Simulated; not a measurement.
What does this script print? It uses an electronic-structure code through its Python package.

`energy_c2h5fose.py`:
```python
# -*- coding: utf-8 -*-
'''Single point of C2H5FOSe in a Gaussian basis.'''

import json
import sys

import dft as az
import numpy as np
import pandas as pd

config = {
    'basis_set': 'cc-pVDZ',
    'method': 'mp2',
}


def main():
    geometry_ang = [
        ('O', [-0.832, -0.98, -0.7348]),
        ('C', [-0.1523, -0.2336, 0.2192]),
        ('Se', [1.2799, -1.3557, 0.8314]),
        ('C', [0.4908, 1.0658, -0.3814]),
        ('F', [-0.6126, 1.8832, -0.7854]),
        ('H', [-1.7726, -0.4867, -0.8029]),
        ('H', [-0.7647, 0.0161, 1.1004]),
        ('H', [0.356, -2.3824, 1.3727]),
        ('H', [1.0529, 0.8382, -1.2185]),
        ('H', [1.0377, 1.5839, 0.4022]),
    ]
    system = az.Crystal.molecule()
    for symbol, xyz in geometry_ang:
        system = system.atom(symbol, xyz)

    calculation = system.calculation().basis(gaussian=config['basis_set']).correlation(config['method']).forces()
    print(calculation.to_yaml())
    try:
        r = calculation.run().report
    except az.DftError as error:
        sys.exit(f'{type(error).__name__}: {error}')

    for key in ('converged', 'free_energy_ev', 'reference_energy_ev', 'n_frozen', 'n_occupied', 'n_virtual'):
        print(f'{key:22s} {r[key]}')

    parts = r['correlation']
    for name in ('random_phase', 'coupled_cluster', 'perturbative'):
        if name in parts:
            print(f'{name:16s} {parts[name]["energy"]["hartree"]:12.7f} Ha')
    if 'second_order' in parts:
        pair = parts['second_order']
        print(f'MP2 same spin {pair["same_spin"]["hartree"]:.7f} Ha, opposite spin {pair["opposite_spin"]["hartree"]:.7f} Ha')

    symbols = [site.symbol for site in system.cartesian_sites]
    forces = np.array(r['forces_ev_ang'])
    print('largest force', round(float(np.linalg.norm(forces, axis=1).max()), 4), 'eV/A, rms', round(float(np.sqrt((forces ** 2).mean())), 4))

    charges = r['charge_distribution']
    table = pd.DataFrame({'atom': symbols, 'mulliken': charges['mulliken_charges_e'], 'lowdin': charges['lowdin_charges_e']})
    print(table.round(3).to_string())
    print('dipole (e A):', np.round(charges['dipole_moment_e_ang'], 4) + 0.0)
    with open('c2h5fose.json', 'w') as handle:
        json.dump({k: r[k] for k in ('free_energy_ev', 'reference_energy_ev', 'n_occupied', 'n_virtual')}, handle, indent=1)


if __name__ == '__main__':
    main()
```

Output of `python energy_c2h5fose.py`:
```text
crystal:
  periodic: [false, false, false]
  atoms:
    - { symbol: O, position_ang: [-0.832, -0.98, -0.7348] }
    - { symbol: C, position_ang: [-0.1523, -0.2336, 0.2192] }
    - { symbol: Se, position_ang: [1.2799, -1.3557, 0.8314] }
    - { symbol: C, position_ang: [0.4908, 1.0658, -0.3814] }
    - { symbol: F, position_ang: [-0.6126, 1.8832, -0.7854] }
    - { symbol: H, position_ang: [-1.7726, -0.4867, -0.8029] }
    - { symbol: H, position_ang: [-0.7647, 0.0161, 1.1004] }
    - { symbol: H, position_ang: [0.356, -2.3824, 1.3727] }
    - { symbol: H, position_ang: [1.0529, 0.8382, -1.2185] }
    - { symbol: H, position_ang: [1.0377, 1.5839, 0.4022] }
basis:
  gaussian:
    orbitals: cc-pVDZ
correlation:
  method: mp2
output:
  forces: true

converged              True
free_energy_ev         -72205.99310433403
reference_energy_ev    -72184.43264718629
n_frozen               13
n_occupied             [21, 21]
n_virtual              [74, 74]
MP2 same spin -0.2049098 Ha, opposite spin -0.5874223 Ha
largest force 4.3388 eV/A, rms 1.4391
  atom  mulliken  lowdin
0    O    -0.297   0.144
1    C    -0.097  -0.367
2   Se    -0.015   0.245
3    C     0.295  -0.037
4    F    -0.297   0.051
5    H     0.201   0.041
6    H     0.061  -0.011
7    H     0.060  -0.037
8    H     0.043  -0.026
9    H     0.046  -0.003
dipole (e A): [-0.1628  0.0493  0.2067]
```

File `c2h5fose.json` afterwards:
```json
{
 "free_energy_ev": -72205.99310433403,
 "reference_energy_ev": -72184.43264718629,
 "n_occupied": [
  21,
  21
 ],
 "n_virtual": [
  74,
  74
 ]
}
```

Caveats:
- Total energies depend on the basis set; only differences at equal settings carry meaning.
- The geometry is a force-field or estimated start, not a minimum of this method, and the basis set is short of its limit.
- The Löwdin charges here are taken after orthogonalising the functions within each atom; they differ from plain Löwdin charges, and their signs can be unphysical.
- Inner cores stay frozen; a filled d shell under the valence of the heavier atoms is correlated with it.
- Run time: 6.5 s on 1 thread of Arm Neoverse V2, on a shared host, peak memory 0.37 GiB.

(A comment or docstring line of the script was reworded after the run, the code is as it ran; lines on the test bed's own set-up are left out of the output.)
